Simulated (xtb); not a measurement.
# A workflow on doublet SnO−

Wanted: a structure relaxation (doublet SnO−, GFN2-xTB), then the harmonic vibrations (doublet SnO−, GFN2-xTB) of OSn. 

Program for the calculation: xtb 6.7.1.

4 further runs of the same task are left out: 1 that didn't finish, 3 set aside as unsound or not needed.

## 1. The structure to begin with

The species is SnO− (2 atoms), meant as a doublet with charge -1. As SMILES of the parent species, `[O]=[Sn]`. The shape comes from GFN2-xTB, which is rough for such elements, and wasn't checked as a minimum. That shape belongs to the parent species and isn't relaxed for this state. The run starts from this shape.

Bond lengths: O1–Sn2 1.804 Å.

## 2. A geometry optimisation at GFN2-xTB (GBSA ch2cl2) (run 1)

Contents of .CHRG:

```
-1
```

Contents of .UHF:

```
1
```

Contents of struc.tmol:

```
$coord
      0.000000000000      0.000000000000      0.000000000000  o
      0.000000000000      0.000000000000      3.408272243853  sn
$end
```

Started as:

```
$ xtb struc.tmol --gbsa ch2cl2 --opt tight --dipole --gfn 2 | tee run.log
```

Log:

```text
* xtb version 6.7.1
   ID    Z sym.   atoms
    1    8 o      1
    2   50 sn     2

           -------------------------------------------------
          |                Calculation Setup                |
           -------------------------------------------------

          program call               : xtb struc.tmol --gbsa ch2cl2 --opt tight --dipole --gfn 2
          coordinate file            : struc.tmol
          omp threads                :                     1

           -------------------------------------------------
          |                 G F N 2 - x T B                 |
           -------------------------------------------------

      * Hamiltonian:
        H0-scaling (s, p, d)           1.850000    2.230000    2.230000
        zeta-weighting                 0.500000
      * Dispersion:
        s8                             2.700000
        a1                             0.520000
        a2                             5.000000
        s9                             5.000000
      * Repulsion:
        kExp                           1.500000    1.000000
        rExp                           1.000000
      * Coulomb:
        alpha                          2.000000
        third order                    shell-resolved
        anisotropic                    true
        a3                             3.000000
        a5                             4.000000
        cn-shift                       1.200000
        cn-exp                         4.000000
        max-rad                        5.000000

      * Solvation model:               GBSA
        Solvent                        ch2cl2
        Parameter file                 internal GFN2-xTB/GBSA
        Dielectric constant                8.9300E+00
        Reference state                gsolv [1 M gas/solution]
        Free energy shift                  4.4408E-03 Eh       2.7867E+00 kcal/mol
        Temperature                        2.9815E+02 K
        Density                            1.3300E+00 kg/L
        Solvent mass                       8.4930E+01 g/mol
        Interaction kernel             Still
        Born radius scaling (c1)           1.4917E+00
        Born radii integrator          GBOBC
        Born offset                        0.0000E+00 a0       0.0000E+00 AA
        H-bond correction              false
        Ion screening                  false
        Surface tension                    1.0000E-05 Eh       1.5569E+01 dyn/cm
        Grid points                               230 per atom

          ...................................................
          :                      SETUP                      :
          :.................................................:
          :  # basis functions                  14          :
          :  # atomic orbitals                  13          :
          :  # shells                            5          :
          :  # electrons                        11          :
          :  max. iterations                   250          :
          :  Hamiltonian                  GFN2-xTB          :
          :  restarted?                      false          :
          :  GBSA solvation                   true          :
          :  PC potential                    false          :
          :  electronic temp.          300.0000000     K    :
          :  accuracy                    1.0000000          :
          :  -> integral cutoff          0.2500000E+02      :
          :  -> integral neglect         0.1000000E-07      :
          :  -> SCF convergence          0.1000000E-05 Eh   :
          :  -> wf. convergence          0.1000000E-03 e    :
          :  Broyden damping             0.4000000          :
          :  net charge                         -1          :
          :  unpaired electrons                  1          :
          ...................................................

 iter      E             dE          RMSdq      gap      omega  full diag
   1     -6.3503284 -0.635033E+01  0.101E+01    0.00       0.0  T
   2     -6.3844427 -0.341143E-01  0.161E+01    0.00       1.0  T
   3     -6.3888048 -0.436211E-02  0.149E+01    0.00       1.0  T
[... 6 lines of this table left out ...]
  10     -6.3978335 -0.803925E-09  0.188E-04    0.00     376.3  T

   *** convergence criteria satisfied after 10 iterations ***

         #    Occupation            Energy/Eh            Energy/eV
      -------------------------------------------------------------
         1        2.0000           -0.5874330             -15.9849
         2        2.0000           -0.4850096             -13.1978
         3        2.0000           -0.2892612              -7.8712
[... 7 lines of this table left out ...]
        11                          0.1551062               4.2207
       ...                                ...                  ...
        13                          0.3861176              10.5068
      -------------------------------------------------------------
                  HL-Gap            0.0000000 Eh            0.0000 eV
             Fermi-level           -0.1551082 Eh           -4.2207 eV

 SCC (total)                   0 d,  0 h,  0 min,  0.001 sec
 SCC setup                      ...        0 min,  0.000 sec (  8.520%)
 Dispersion                     ...        0 min,  0.000 sec (  1.352%)
 classical contributions        ...        0 min,  0.000 sec (  0.369%)
 integral evaluation            ...        0 min,  0.000 sec ( 13.012%)
 iterations                     ...        0 min,  0.001 sec ( 61.475%)
 molecular gradient             ...        0 min,  0.000 sec ( 11.376%)
 printout                       ...        0 min,  0.000 sec (  2.952%)

[... 3 lines left out ...]
         :: total energy              -6.390924455181 Eh    ::
[... 38 lines left out ...]
          :   energy convergence         0.1000000E-05 Eh   :
          :   grad. convergence          0.8000000E-03 Eh/α :
[... 24 lines left out ...]
 * total energy  :    -6.3909245 Eh     change       -0.7241940E-10 Eh
[... 16 lines left out ...]
 * total energy  :    -6.3980118 Eh     change       -0.7087339E-02 Eh
[... 16 lines left out ...]
 * total energy  :    -6.3995002 Eh     change       -0.1488401E-02 Eh
[... 18 lines left out ...]
 * total energy  :    -6.3996127 Eh     change       -0.1125267E-03 Eh
[... 18 lines left out ...]
 * total energy  :    -6.3996142 Eh     change       -0.1445947E-05 Eh
[... 17 lines left out ...]
 * total energy  :    -6.3996145 Eh     change       -0.3598509E-06 Eh
[... 4 lines left out ...]
   *** GEOMETRY OPTIMIZATION CONVERGED AFTER 6 ITERATIONS ***
[... 2 lines left out ...]
 total energy gain   :        -0.0086901 Eh       -5.4531 kcal/mol
[... 15 lines left out ...]
 final structure:
[... 19 lines left out ...]
          |                Final Singlepoint                |
[... 18 lines left out ...]
          :  -> SCF convergence          0.1000000E-05 Eh   :
          :  -> wf. convergence          0.1000000E-03 e    :
[... 5 lines left out ...]
 iter      E             dE          RMSdq      gap      omega  full diag
   1     -6.4012948 -0.640129E+01  0.381E-07    0.00       0.0  T
   2     -6.4012948  0.177636E-14  0.174E-07    0.00  100000.0  T
   3     -6.4012948  0.444089E-14  0.194E-07    0.00  100000.0  T

   *** convergence criteria satisfied after 3 iterations ***

         #    Occupation            Energy/Eh            Energy/eV
      -------------------------------------------------------------
         1        2.0000           -0.5973705             -16.2553
         2        2.0000           -0.4884112             -13.2903
         3        2.0000           -0.2772779              -7.5451
[... 7 lines of this table left out ...]
        11                          0.1279461               3.4816
       ...                                ...                  ...
        13                          0.3170482               8.6273
      -------------------------------------------------------------
                  HL-Gap            0.0000000 Eh            0.0000 eV
             Fermi-level           -0.1738580 Eh           -4.7309 eV

 SCC (total)                   0 d,  0 h,  0 min,  0.001 sec
 SCC setup                      ...        0 min,  0.000 sec (  8.537%)
 Dispersion                     ...        0 min,  0.000 sec (  1.330%)
 classical contributions        ...        0 min,  0.000 sec (  0.532%)
 integral evaluation            ...        0 min,  0.000 sec ( 27.591%)
 iterations                     ...        0 min,  0.000 sec ( 28.822%)
 molecular gradient             ...        0 min,  0.000 sec ( 24.447%)
 printout                       ...        0 min,  0.000 sec (  6.903%)

         :::::::::::::::::::::::::::::::::::::::::::::::::::::
         ::                     SUMMARY                     ::
         :::::::::::::::::::::::::::::::::::::::::::::::::::::
         :: total energy              -6.399614527234 Eh    ::
         :: w/o Gsasa/hb/shift        -6.396825683948 Eh    ::
         :: gradient norm              0.000002249734 Eh/a0 ::
         :: HOMO-LUMO gap              0.000000000020 eV    ::
         ::.................................................::
         :: SCC energy                -6.401294798325 Eh    ::
         :: -> isotropic ES            0.257517800552 Eh    ::
         :: -> anisotropic ES          0.006571852148 Eh    ::
         :: -> anisotropic XC         -0.000728833138 Eh    ::
         :: -> dispersion             -0.000819915740 Eh    ::
         :: -> Gsolv                  -0.115520400398 Eh    ::
         ::    -> Gelec               -0.112731557111 Eh    ::
         ::    -> Gsasa               -0.007229672460 Eh    ::
         ::    -> Ghb                  0.000000000000 Eh    ::
         ::    -> Gshift               0.004440829173 Eh    ::
         :: repulsion energy           0.001680271090 Eh    ::
         :: add. restraining           0.000000000000 Eh    ::
         :: total charge              -1.000000000000 e     ::
         :::::::::::::::::::::::::::::::::::::::::::::::::::::

           -------------------------------------------------
          |                Property Printout                |
           -------------------------------------------------

    * Orbital Energies and Occupations

         #    Occupation            Energy/Eh            Energy/eV
      -------------------------------------------------------------
         1        2.0000           -0.5973705             -16.2553
         2        2.0000           -0.4884112             -13.2903
         3        2.0000           -0.2772779              -7.5451
[... 9 lines of this table left out ...]
        13                          0.3170482               8.6273
      -------------------------------------------------------------
                  HL-Gap            0.0000000 Eh            0.0000 eV
             Fermi-level           -0.1738580 Eh           -4.7309 eV

     #   Z          covCN         q      C6AA      α(0)
     1   8          0.772    -0.929    35.864     8.026
     2  50          0.772    -0.071   536.343    50.889

 Mol. C6AA /au·bohr⁶  :        824.973491
 Mol. C8AA /au·bohr⁸  :      80761.934856
 Mol. α(0) /au        :         58.915181

Wiberg/Mayer (AO) data.
largest (>0.10) Wiberg bond orders for each atom

 ---------------------------------------------------------------------------
     #   Z sym  total        # sym  WBO       # sym  WBO       # sym  WBO
 ---------------------------------------------------------------------------
     1   8      1.603 --     2      1.603
     2  50      1.603 --     1      1.603
 ---------------------------------------------------------------------------

Topologies differ in total number of bonds
Writing topology from bond orders to xtbtopo.mol

molecular dipole:
                 x           y           z       tot (Debye)
 q only:        0.000       0.000      -0.113
   full:       -0.000       0.000      -0.040       0.103
molecular quadrupole (traceless):
                xx          xy          yy          xz          yz          zz
 q only:        0.459       0.000       0.459      -0.000       0.000      -0.917
  q+dip:        0.460       0.000       0.460      -0.000       0.000      -0.920
   full:        1.369      -0.000       1.369       0.000       0.000      -2.739

           -------------------------------------------------
          |                Geometry Summary                 |
           -------------------------------------------------

      molecular mass/u    :      134.7095175
   center of mass at/Å    :       -0.0000000      -0.0000000       1.6497169
  moments of inertia/u·Å² :       -0.4305295E-48   0.5426710E+02   0.5426710E+02
rotational constants/cm⁻¹ :       -0.3915558E+50   0.3106418E+00   0.3106418E+00

optimized geometry written to: xtbopt.tmol

           -------------------------------------------------
          | TOTAL ENERGY               -6.399614527234 Eh   |
          | GRADIENT NORM               0.000002249734 Eh/α |
          | HOMO-LUMO GAP               0.000000000020 eV   |
           -------------------------------------------------

------------------------------------------------------------------------
------------------------------------------------------------------------
 total:
 * wall-time:     0 d,  0 h,  0 min,  0.014 sec
 *  cpu-time:     0 d,  0 h,  0 min,  0.014 sec
 * ratio c/w:     1.000 speedup
 SCF:
 * wall-time:     0 d,  0 h,  0 min,  0.001 sec
 *  cpu-time:     0 d,  0 h,  0 min,  0.001 sec
 * ratio c/w:     0.999 speedup
 ANC optimizer:
 * wall-time:     0 d,  0 h,  0 min,  0.006 sec
 *  cpu-time:     0 d,  0 h,  0 min,  0.006 sec
 * ratio c/w:     1.000 speedup
```

Standard error:

```text
normal termination of xtb
```

Wall time 0.026 s (1 thread of Arm Neoverse V1, shared host).

Step by step:

```tsv
step	energy from the first frame kept (eV)
0	0.0000
1	-0.1929
2	-0.2334
3	-0.2364
4	-0.2365
5	-0.2365
```

After the run. Bond lengths: O1–Sn2 1.962 Å.

## 3. Anion: vibrational wavenumbers at GFN2-xTB (GBSA ch2cl2) (run 2)

Contents of detailed.inp:

```
$chrg -1
$spin 1
$end
```

Contents of struc.tmol:

```
$coord
     -0.000000000000      0.000000000000     -0.149571822764  o
      0.000000000000     -0.000000000000      3.557844066617  sn
$end
```

Started as:

```
$ xtb struc.tmol --hess --gfn 2 -I detailed.inp --gbsa ch2cl2 --dipole | tee run.log
```

Log (excerpt; [...] marks lines left out):

```text
* xtb version 6.7.1
[...]
      * Solvation model:               GBSA
        Solvent                        ch2cl2
[...]
        Solvent mass                       8.4930E+01 g/mol
[...]
          :  # basis functions                  14          :
[...]
          :  # electrons                        11          :
[...]
          :  Hamiltonian                  GFN2-xTB          :
[...]
          :  net charge                         -1          :
          :  unpaired electrons                  1          :
[...]
   *** convergence criteria satisfied after 14 iterations ***
[...]
         ::                     SUMMARY                     ::
         :::::::::::::::::::::::::::::::::::::::::::::::::::::
         :: total energy              -6.399614527217 Eh    ::
         :: w/o Gsasa/hb/shift        -6.396825680756 Eh    ::
         :: gradient norm              0.000004148764 Eh/a0 ::
         :: HOMO-LUMO gap              0.000000000000 eV    ::
         ::.................................................::
         :: SCC energy                -6.401294742796 Eh    ::
         :: -> isotropic ES            0.257517151719 Eh    ::
         :: -> anisotropic ES          0.006571970646 Eh    ::
         :: -> anisotropic XC         -0.000728830143 Eh    ::
         :: -> dispersion             -0.000819914958 Eh    ::
         :: -> Gsolv                  -0.115520510890 Eh    ::
         ::    -> Gelec               -0.112731664429 Eh    ::
         ::    -> Gsasa               -0.007229675635 Eh    ::
         ::    -> Ghb                  0.000000000000 Eh    ::
         ::    -> Gshift               0.004440829173 Eh    ::
[...]
         6        0.5000           -0.1396177              -3.7992 (HOMO)
         7        0.5000           -0.1396177              -3.7992 (LUMO)
[...]
     #   Z          covCN         q      C6AA      α(0)
     1   8          0.772    -0.929    35.864     8.026
     2  50          0.772    -0.071   536.343    50.889
[...]
molecular dipole:
                 x           y           z       tot (Debye)
 q only:       -0.000      -0.000      -0.113
   full:       -0.000      -0.000      -0.040       0.103
molecular quadrupole (traceless):
[...]
          | TOTAL ENERGY               -6.399614527220 Eh   |
          | TOTAL ENTHALPY             -6.394878113378 Eh   |
          | TOTAL FREE ENERGY          -6.421520767997 Eh   |
          | GRADIENT NORM               0.000003696325 Eh/α |
[...]
```

Standard error:

```text
normal termination of xtb
```

Run time: 0.03 s. Hardware: 1 thread of Arm Neoverse V1, shared host.

## 4. Results

| quantity | value |
| --- | --- |
| run 1, GFN2-xTB: total energy at the end | -6.39961 Eh |
| run 1, GFN2-xTB: HOMO energy (partly filled) | -3.80 eV |
| run 1, GFN2-xTB: LUMO energy | -3.80 eV |
| run 1, GFN2-xTB: bond length | 1.962 Å |
| run 1, GFN2-xTB: dispersion energy | -2.15 kJ/mol |
| run 1, GFN2-xTB: solvent term in the energy | -303.3 kJ/mol |
| run 1, GFN2-xTB: mean polarisability (D4 model) | 58.9 bohr³ |
| anion: total energy | -6.39961 Eh |
| anion: HOMO energy (partly filled) | -3.80 eV |
| anion: LUMO energy | -3.80 eV |
| anion: dispersion energy | -2.15 kJ/mol |
| anion: solvent term in the energy | -303.3 kJ/mol |
| anion: mean polarisability (D4 model) | 58.9 bohr³ |
| anion: harmonic wavenumber | 543 cm⁻¹ |
| anion: zero-point energy | 3.2 kJ/mol |

What this shows: The optimisation (run 1, GFN2-xTB) took 6 steps and changed the energy by -0.236 eV. The one mode (anion) is real, so the shape is a minimum at this level.
